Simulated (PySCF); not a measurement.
**Ways to converge the SCF of CdCl2**

The same problem is solved with other solver options, one edit a run.

The runs use PySCF 2.14.0; method and basis as typed in the scripts.

## Step 1: The system as given

CdCl2: 3 atoms, charge 0, spin multiplicity 1.

Bond lengths: Cd1–Cl2 2.265 Å, Cd1–Cl3 2.265 Å. Angles: Cl2–Cd1–Cl3 180.0°.

## Step 2: The run that the others are compared with

input.py reads:

```python
from pyscf import gto, scf, mp

mol = gto.M(
    atom='Cd 0 0 0; Cl 2.265 0 0; Cl -2.265 0 0',
    basis='sto-3g',
    charge=0,
    spin=0,
    symmetry=True,
    verbose=4,
)
mf = scf.RHF(mol)
mf.kernel()
mp.MP2(mf, frozen=24).kernel()
mf.dip_moment()
print('orbital energies (hartree):', mf.mo_energy[..., max(0, mol.nelec[1]-3):mol.nelec[0]+3].round(4))
```

The run is started by

```
> OMP_NUM_THREADS=1 python input.py
```

The log of this run is left out.

In short: E(SCF) = -6320.958649 Eh, 8 cycles, E(MP2) − E(SCF) = -0.02376 Eh, μ = 0.00 D (of the SCF density).

No relativity is included for the heavy element.

## Step 3: Smearing width 0.005 hartree

Run 1 changes smearing width: none → 0.005 hartree; step after the SCF: mp2 → none.

Changes to input.py since step 2:

```diff
@@ -1,2 +1,2 @@
-from pyscf import gto, scf, mp
+from pyscf import gto, scf
 
@@ -11,4 +11,4 @@
 mf = scf.RHF(mol)
+mf = scf.addons.smearing_(mf, sigma=0.005, method='fermi')
 mf.kernel()
-mp.MP2(mf, frozen=24).kernel()
 mf.dip_moment()
```

The run is started by

```
> OMP_NUM_THREADS=1 python input.py
```

The program printed:

```text
PySCF version 2.14.0

[INPUT] verbose = 4
[INPUT] num. atoms = 3
[INPUT] num. electrons = 82
[INPUT] charge = 0
[INPUT] spin (= nelec alpha-beta = 2S) = 0
[INPUT] symmetry True subgroup None
[INPUT] Mole.unit = angstrom
[INPUT] Symbol           X                Y                Z      unit          X                Y                Z       unit  Magmom
[INPUT]  1 Cd     0.000000000000   0.000000000000   0.000000000000 AA    0.000000000000   0.000000000000   0.000000000000 Bohr   0.0
[INPUT]  2 Cl     2.265000000000   0.000000000000   0.000000000000 AA    4.280229672140   0.000000000000   0.000000000000 Bohr   0.0
[INPUT]  3 Cl    -2.265000000000   0.000000000000   0.000000000000 AA   -4.280229672140   0.000000000000   0.000000000000 Bohr   0.0

nuclear repulsion = 415.047821280079
point group symmetry = Dooh
symmetry origin: [3.24943324e-17 0.00000000e+00 0.00000000e+00]
symmetry axis x: [0. 1. 0.]
symmetry axis y: [0. 0. 1.]
symmetry axis z: [1. 0. 0.]
num. orbitals of irrep A1g = 12
num. orbitals of irrep E1gx = 4
num. orbitals of irrep E1gy = 4
num. orbitals of irrep A1u = 9
num. orbitals of irrep E1uy = 6
num. orbitals of irrep E1ux = 6
num. orbitals of irrep E2gx = 2
num. orbitals of irrep E2gy = 2
number of shells = 21
number of NR pGTOs = 135
number of NR cGTOs = 45
basis = sto-3g
ecp = {}

******** <class 'pyscf.scf.smearing.SmearingSymAdaptedRHF'> ********
method = SmearingSymAdaptedRHF
initial guess = minao
damping factor = 0
level_shift factor = 0
DIIS = <class 'pyscf.scf.diis.CDIIS'>
diis_start_cycle = 1
diis_space = 8
diis_damp = 0
SCF conv_tol = 1e-09
SCF conv_tol_grad = None
SCF max_cycles = 50
direct_scf = True
direct_scf_tol = 1e-13
Freeze 0 electrons in irreps []
    82 free electrons in irreps A1g E1gx E1gy A1u E1uy E1ux E2gx E2gy
Set gradient conv threshold to 3.16228e-05
Initial guess from minao.
init E= -6307.1509192535
    sigma = 0.005  Optimized mu = -0.377892254645  entropy = -0
    Total E(T) = -6320.93423654636  Free energy = -6320.93423654636  E0 = -6320.93423654636
cycle= 1 E= -6320.93423654636  delta_E= -13.8  |g|= 0.227  |ddm|= 2.33
    sigma = 0.005  Optimized mu = -0.00533474656928  entropy = -0
    Total E(T) = -6320.95727639548  Free energy = -6320.95727639548  E0 = -6320.95727639548
cycle= 2 E= -6320.95727639548  delta_E= -0.023  |g|= 0.0262  |ddm|= 0.452
    sigma = 0.005  Optimized mu = -0.00087208816435  entropy = -0
    Total E(T) = -6320.95850062881  Free energy = -6320.95850062881  E0 = -6320.95850062881
cycle= 3 E= -6320.95850062881  delta_E= -0.00122  |g|= 0.00767  |ddm|= 0.111
    sigma = 0.005  Optimized mu = -0.0050266821178  entropy = -0
    Total E(T) = -6320.95864376888  Free energy = -6320.95864376888  E0 = -6320.95864376888
cycle= 4 E= -6320.95864376888  delta_E= -0.000143  |g|= 0.00132  |ddm|= 0.0466
    sigma = 0.005  Optimized mu = -0.00517180618115  entropy = -0
    Total E(T) = -6320.9586492402  Free energy = -6320.9586492402  E0 = -6320.9586492402
cycle= 5 E= -6320.9586492402  delta_E= -5.47e-06  |g|= 0.000188  |ddm|= 0.0099
    sigma = 0.005  Optimized mu = -0.00525273718414  entropy = -0
    Total E(T) = -6320.95864938942  Free energy = -6320.95864938942  E0 = -6320.95864938942
cycle= 6 E= -6320.95864938942  delta_E= -1.49e-07  |g|= 2.47e-05  |ddm|= 0.00176
    sigma = 0.005  Optimized mu = -0.00524789100023  entropy = -0
    Total E(T) = -6320.95864939151  Free energy = -6320.95864939151  E0 = -6320.95864939151
cycle= 7 E= -6320.95864939151  delta_E= -2.09e-09  |g|= 4.38e-06  |ddm|= 0.000173
    sigma = 0.005  Optimized mu = -0.00524905002143  entropy = -0
    Total E(T) = -6320.95864939158  Free energy = -6320.95864939158  E0 = -6320.95864939158
cycle= 8 E= -6320.95864939158  delta_E= -6.55e-11  |g|= 2.55e-07  |ddm|= 3.03e-05
    sigma = 0.005  Optimized mu = -0.00524904964418  entropy = -0
    Total E(T) = -6320.95864939157  Free energy = -6320.95864939157  E0 = -6320.95864939157
Extra cycle  E= -6320.95864939157  delta_E= 7.28e-12  |g|= 5.11e-08  |ddm|= 7.6e-07
converged SCF energy = -6320.95864939157
Dipole moment(X, Y, Z, Debye):  0.00000,  0.00000, -0.00000
orbital energies (hartree): [-0.3695 -0.3478 -0.3478  0.2313  0.2723  0.2723]
```

Run time: 1.5 s. Hardware: 1 thread of Arm Neoverse N1, shared host.

This run: E(SCF) = -6320.958649 Eh (no change), 8 cycles, μ = 0.00 D.

The energy is that at the smeared occupations, without the entropy term.

## Step 4: Second-order solver on

Run 2 changes second-order solver: off → on.

Changes to input.py since step 2:

```diff
@@ -11,2 +11,3 @@
 mf = scf.RHF(mol)
+mf = mf.newton()
 mf.kernel()
```

The run is started by

```
> OMP_NUM_THREADS=1 python input.py
```

The program printed:

```text
[... 36 set-up lines left out, the same as in an earlier log ...]
******** <class 'pyscf.soscf.newton_ah.SecondOrderSymAdaptedRHF'> ********
method = SecondOrderSymAdaptedRHF
[... 12 set-up lines left out, the same as in an earlier log ...]
******** <class 'pyscf.scf.hf_symm.SymAdaptedRHF'> Newton solver flags ********
SCF tol = 1e-09
conv_tol_grad = None
max. SCF cycles = 50
[... 2 set-up lines left out, the same as in an earlier log ...]
max_cycle_inner = 12
max_stepsize = 0.05
ah_start_tol = 1e+09
ah_level_shift = 0
ah_conv_tol = 1e-12
ah_lindep = 1e-14
ah_start_cycle = 1
ah_max_cycle = 40
ah_grad_trust_region = 2.5
kf_interval = 4
kf_trust_region = 5
canonicalization = True
Set conv_tol_grad to 3.16228e-05
[... 1 set-up line left out, the same as in an earlier log ...]
HOMO (E1gy) = -0.585528201370011  LUMO (A1g) = -0.1442891417669  gap/eV = 12.00673
Initial guess E= -6320.93423654636  |g|= 0.23325
macro= 0  E= -6320.95864938358  delta_E= -0.0244128  |g|= 0.000886648  3 KF 12 JK
macro= 1  E= -6320.95864939156  delta_E= -7.97991e-09  |g|= 0.000107887  1 KF 4 JK
macro= 2  E= -6320.95864939157  delta_E= -1.81899e-12  |g|= 4.90669e-06  1 KF 2 JK
Canonicalize SCF orbitals
macro X = 3  E=-6320.95864939157  |g|= 4.90669e-06  total 6 KF 22 JK
converged SCF energy = -6320.95864939157

******** <class 'pyscf.mp.mp2.RMP2'> ********
nocc = 17, nmo = 21
frozen orbitals 24
E(RMP2) = -6320.98241201434  E_corr = -0.023762622771026
E(SCS-RMP2) = -6320.98348142377  E_corr = -0.0248320322013796
E_corr(same-spin) = -0.00424974821982882
E_corr(oppo-spin) = -0.0195128745511972
Dipole moment(X, Y, Z, Debye):  0.00000, -0.00000,  0.00000
orbital energies (hartree): [-0.3695 -0.3478 -0.3478  0.2313  0.2723  0.2723]
```

Run time: 1.8 s. Hardware: 1 thread of Arm Neoverse N1, shared host.

Result: E(SCF) = -6320.958649 Eh (no change), 3 macro-iterations, E(MP2) − E(SCF) = -0.02376 Eh, μ = 0.00 D (of the SCF density).

## Step 5: Initial guess random

Run 3 changes initial guess: minao → random.

Changes to input.py since step 2:

```diff
@@ -11,2 +11,3 @@
 mf = scf.RHF(mol)
+mf.init_guess = 'random'
 mf.kernel()
```

The run is started by

```
> OMP_NUM_THREADS=1 python input.py
```

The program printed:

```text
[... 34 set-up lines left out, the same as in an earlier log ...]
******** <class 'pyscf.scf.hf_symm.SymAdaptedRHF'> ********
method = SymAdaptedRHF
initial guess = random
[... 15 set-up lines left out, the same as in an earlier log ...]
init E= -6307.1509192535
HOMO (E1gy) = -0.585528201370011  LUMO (A1g) = -0.1442891417669  gap/eV = 12.00673
cycle= 1 E= -6320.93423654636  delta_E= -13.8  |g|= 0.233  |ddm|= 2.33
HOMO (E1gy) = -0.333804715917992  LUMO (A1g) = 0.219668508084412  gap/eV = 15.06077
cycle= 2 E= -6320.95727639548  delta_E= -0.023  |g|= 0.0389  |ddm|= 0.452
HOMO (E1gy) = -0.346822942169438  LUMO (A1g) = 0.23192664125508  gap/eV = 15.74858
cycle= 3 E= -6320.95850062881  delta_E= -0.00122  |g|= 0.0123  |ddm|= 0.111
HOMO (E1gy) = -0.347007003131964  LUMO (A1g) = 0.23119137842303  gap/eV = 15.73358
cycle= 4 E= -6320.95864376888  delta_E= -0.000143  |g|= 0.0022  |ddm|= 0.0466
HOMO (E1gy) = -0.347662424013632  LUMO (A1g) = 0.231347839454626  gap/eV = 15.75567
cycle= 5 E= -6320.9586492402  delta_E= -5.47e-06  |g|= 0.000341  |ddm|= 0.0099
HOMO (E1gy) = -0.347756197928594  LUMO (A1g) = 0.231279885447896  gap/eV = 15.75637
cycle= 6 E= -6320.95864938942  delta_E= -1.49e-07  |g|= 4.19e-05  |ddm|= 0.00176
HOMO (E1gy) = -0.347766647682379  LUMO (A1g) = 0.231285596453968  gap/eV = 15.75681
cycle= 7 E= -6320.95864939151  delta_E= -2.09e-09  |g|= 7.35e-06  |ddm|= 0.000173
HOMO (E1gy) = -0.347766268486149  LUMO (A1g) = 0.231285047895251  gap/eV = 15.75679
cycle= 8 E= -6320.95864939158  delta_E= -6.55e-11  |g|= 3.88e-07  |ddm|= 3.03e-05
HOMO (E1gy) = -0.347766358778256  LUMO (A1g) = 0.231285108861802  gap/eV = 15.75679
Extra cycle  E= -6320.95864939157  delta_E= 7.28e-12  |g|= 9.41e-08  |ddm|= 7.6e-07
converged SCF energy = -6320.95864939157

******** <class 'pyscf.mp.mp2.RMP2'> ********
nocc = 17, nmo = 21
frozen orbitals 24
E(RMP2) = -6320.98241210095  E_corr = -0.023762709382096
E(SCS-RMP2) = -6320.98348151589  E_corr = -0.0248321243235289
E_corr(same-spin) = -0.00424976184806112
E_corr(oppo-spin) = -0.0195129475340349
Dipole moment(X, Y, Z, Debye):  0.00000,  0.00000, -0.00000
orbital energies (hartree): [-0.3695 -0.3478 -0.3478  0.2313  0.2723  0.2723]
```

Wall time 1.7 s (1 thread of Arm Neoverse N1, shared host).

This run: E(SCF) = -6320.958649 Eh (no change), 8 cycles, E(MP2) − E(SCF) = -0.02376 Eh, μ = 0.00 D (of the SCF density).

## Step 6: Comparison

| run | E(SCF) (hartree) | from base (eV) | cycles | gap (eV) | SCF dipole (D) | after the SCF |
| --- | --- | --- | --- | --- | --- | --- |
| base | -6320.958649 | 0 | 8 | 15.76 | 0.00 | MP2 correlation -0.647 eV, core frozen |
| smearing width 0.005 hartree | -6320.958649 | 0.0000 | 8 | n/a | 0.00 | n/a |
| second-order solver on | -6320.958649 | 0.0000 | 3 macro | 15.76 | 0.00 | MP2 correlation -0.647 eV, core frozen |
| initial guess random | -6320.958649 | 0.0000 | 8 | 15.76 | 0.00 | MP2 correlation -0.647 eV, core frozen |

Wall time on 1 thread of Arm Neoverse N1, shared host, start-up included: base 1.9 s; smearing width 0.005 hartree 1.5 s; second-order solver on 1.8 s; initial guess random 1.7 s.

Distance from each run's final energy (log10 hartree) by cycle:

| run | cycle 1 | cycle 2 | cycle 3 | cycle 5 | cycle 8 | cycle 12 |
| --- | --- | --- | --- | --- | --- | --- |
| base | -1.6 | -2.9 | -3.8 | -6.8 | -11.0 | done |
| smearing width 0.005 hartree | -1.6 | -2.9 | -3.8 | -6.8 | -11.0 | done |
| second-order solver on | -8.1 | -11.0 | < -11 | done | done | done |
| initial guess random | -1.6 | -2.9 | -3.8 | -6.8 | -11.0 | done |

**Reading.** With smearing width 0.005 hartree or second-order solver on or initial guess random the SCF ends at the base energy. PySCF falls back to minao for a guess that it doesn't know or can't read, so that run repeats the base. With smearing width 0.005 hartree, initial guess random the path hardly changes: 8 cycles against 8.
